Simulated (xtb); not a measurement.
**GFN2-xTB run of VSF3 (SMILES [F][V]([F])([F])=[S])**

Aim: the vertical singlet–triplet gap of VSF3 at GFN2-xTB, from 2 runs. 

Program for the calculation: xtb 6.7.1.

1 further run of the same task is left out (set aside as unsound or not needed).

## 1. The system as given

VSF3: 5 atoms, total charge 0, spin state singlet. SMILES: `[F][V]([F])([F])=[S]`. The shape comes from GFN2-xTB, which is rough for such elements, and wasn't checked as a minimum.

Bond lengths: V1–S2 2.045 Å, V1–F3 1.638 Å, V1–F4 1.637 Å, V1–F5 1.637 Å. Angles: S2–V1–F3 102.1°, S2–V1–F4 102.2°, S2–V1–F5 102.3°, F3–V1–F4 115.6°, F3–V1–F5 115.7°, F4–V1–F5 115.7°.

## 2. Energy and forces at GFN2-xTB

The input, .CHRG:

```
0
```

The input, .UHF:

```
0
```

The input, mol.xyz:

```xyz
5
VSF3
V     -0.00158000     0.00150000    -0.20131000
S      0.01042000    -0.01550000     1.84385000
F      1.59758000     0.00875000    -0.55433000
F     -0.80646000     1.38842000    -0.53204000
F     -0.79996000    -1.38317000    -0.55616000
```

Started as:

```console
$ xtb mol.xyz --grad --json -P 1 > xtb.out
```

The program printed:

```text
* xtb version 6.7.1
[...]
          :  # basis functions                  32          :
[...]
          :  # electrons                        32          :
[...]
          :  Hamiltonian                  GFN2-xTB          :
[...]
          :  net charge                          0          :
          :  unpaired electrons                  0          :
[...]
   *** convergence criteria satisfied after 20 iterations ***
[...]
         ::                     SUMMARY                     ::
         :::::::::::::::::::::::::::::::::::::::::::::::::::::
         :: total energy             -19.568415008576 Eh    ::
         :: gradient norm              0.000291897492 Eh/a0 ::
         :: HOMO-LUMO gap              2.076001093388 eV    ::
         ::.................................................::
         :: SCC energy               -19.617920970581 Eh    ::
         :: -> isotropic ES            0.047713886822 Eh    ::
         :: -> anisotropic ES         -0.007300921675 Eh    ::
         :: -> anisotropic XC         -0.003462623753 Eh    ::
         :: -> dispersion             -0.003011217741 Eh    ::
         :: repulsion energy           0.049505962006 Eh    ::
         :: add. restraining           0.000000000000 Eh    ::
         :: total charge              -0.000000000000 e     ::
         :::::::::::::::::::::::::::::::::::::::::::::::::::::
[...]
        16        2.0000           -0.4626310             -12.5888 (HOMO)
        17                         -0.3863394             -10.5128 (LUMO)
[...]
     #   Z          covCN         q      C6AA      α(0)
     1  23          2.871     0.533   172.826    28.623
     2  16          0.849     0.115   134.544    19.619
     3   9          0.675    -0.216    11.421     3.989
     4   9          0.675    -0.216    11.419     3.989
     5   9          0.675    -0.216    11.420     3.989
[...]
     #   Z sym  total        # sym  WBO       # sym  WBO       # sym  WBO
 ---------------------------------------------------------------------------
     1  23      6.232 --     2      2.608     4      1.208     5      1.208
                             3      1.208
     2  16      2.905 --     1      2.608
     3   9      1.388 --     1      1.208
     4   9      1.389 --     1      1.208
     5   9      1.389 --     1      1.208
 ---------------------------------------------------------------------------
[...]
molecular dipole:
                 x           y           z       tot (Debye)
 q only:        0.004      -0.008       0.868
   full:       -0.004       0.004      -0.489       1.243
molecular quadrupole (traceless):
[...]
          | TOTAL ENERGY              -19.568415008576 Eh   |
          | GRADIENT NORM               0.000291897492 Eh/α |
          | HOMO-LUMO GAP               2.076001093388 eV   |
           -------------------------------------------------
[...]
```

Standard error:

```text
normal termination of xtb
```

Wall time 0.026 s (1 thread of Arm Neoverse V1, shared host).

## 3. The triplet at the same level

The input, mol.coord:

```
$coord
     -0.002985767277      0.002834589187     -0.380420766148  v
      0.019690946219     -0.029290754932      3.484371514891  s
      3.018988662180      0.016535103590     -1.047531882664  f
     -1.523988530466      2.623733545953     -1.005409887346  f
     -1.511705310656     -2.613812483799     -1.050990081472  f
$end
```

Started as:

```console
$ xtb mol.coord --gfn 2 -u 2 --grad > run.log 2> xtb.err
```

The program printed (excerpt; [...] marks lines left out):

```text
* xtb version 6.7.1
[...]
          :  # basis functions                  32          :
[...]
          :  # electrons                        32          :
[...]
          :  Hamiltonian                  GFN2-xTB          :
[...]
          :  net charge                          0          :
          :  unpaired electrons                  2          :
[...]
   *** convergence criteria satisfied after 19 iterations ***
[...]
         ::                     SUMMARY                     ::
         :::::::::::::::::::::::::::::::::::::::::::::::::::::
         :: total energy             -19.488760262427 Eh    ::
         :: gradient norm              0.092848918876 Eh/a0 ::
         :: HOMO-LUMO gap              0.000310299412 eV    ::
         ::.................................................::
         :: SCC energy               -19.538266224431 Eh    ::
         :: -> isotropic ES            0.047417459477 Eh    ::
         :: -> anisotropic ES         -0.005143400221 Eh    ::
         :: -> anisotropic XC         -0.000546413207 Eh    ::
         :: -> dispersion             -0.003015293483 Eh    ::
         :: repulsion energy           0.049505962004 Eh    ::
         :: add. restraining           0.000000000000 Eh    ::
         :: total charge               0.000000000000 e     ::
         :::::::::::::::::::::::::::::::::::::::::::::::::::::
[...]
        17        0.5015           -0.3793438             -10.3225 (HOMO)
        18        0.4985           -0.3793324             -10.3222 (LUMO)
[...]
molecular dipole:
                 x           y           z       tot (Debye)
 q only:        0.005      -0.010       1.123
   full:        0.000      -0.003       0.319       0.810
molecular quadrupole (traceless):
[...]
          | TOTAL ENERGY              -19.488760262427 Eh   |
          | GRADIENT NORM               0.092848918876 Eh/α |
          | HOMO-LUMO GAP               0.000310299412 eV   |
           -------------------------------------------------
[...]
```

Standard error:

```text
normal termination of xtb
```

Wall time 0.03 s (1 thread of Arm Neoverse V1, shared host).

## 4. Summary of results

At GFN2-xTB:

| quantity | value |
| --- | --- |
| singlet: total energy | -19.56842 Eh |
| singlet: dipole moment | 1.24 D |
| singlet: HOMO energy | -12.59 eV |
| singlet: LUMO energy | -10.51 eV |
| singlet: HOMO–LUMO gap | 2.08 eV |
| singlet: dispersion energy | -7.91 kJ/mol |
| singlet: largest force on an atom | 0.012 eV/Å |
| singlet: mean polarisability (D4 model) | 60.2 bohr³ |
| triplet: total energy | -19.48876 Eh |
| triplet: dipole moment | 0.81 D |
| triplet: HOMO energy (partly filled) | -10.32 eV |
| triplet: LUMO energy | -10.32 eV |
| triplet: dispersion energy | -7.92 kJ/mol |
| triplet: largest force on an atom | 3.310 eV/Å |
| triplet: mean polarisability (D4 model) | 60.1 bohr³ |
| vertical energy of the triplet above the singlet | 2.168 eV |

What this shows: The method runs without spin polarisation, so open shells lack the exchange term that lowers high spin: such gaps come out too high and can have the wrong sign. At this shape the triplet lies 2.17 eV (50 kcal/mol) above the singlet. Mulliken charges (singlet) run from -0.22 on F3 to +0.53 on V1.
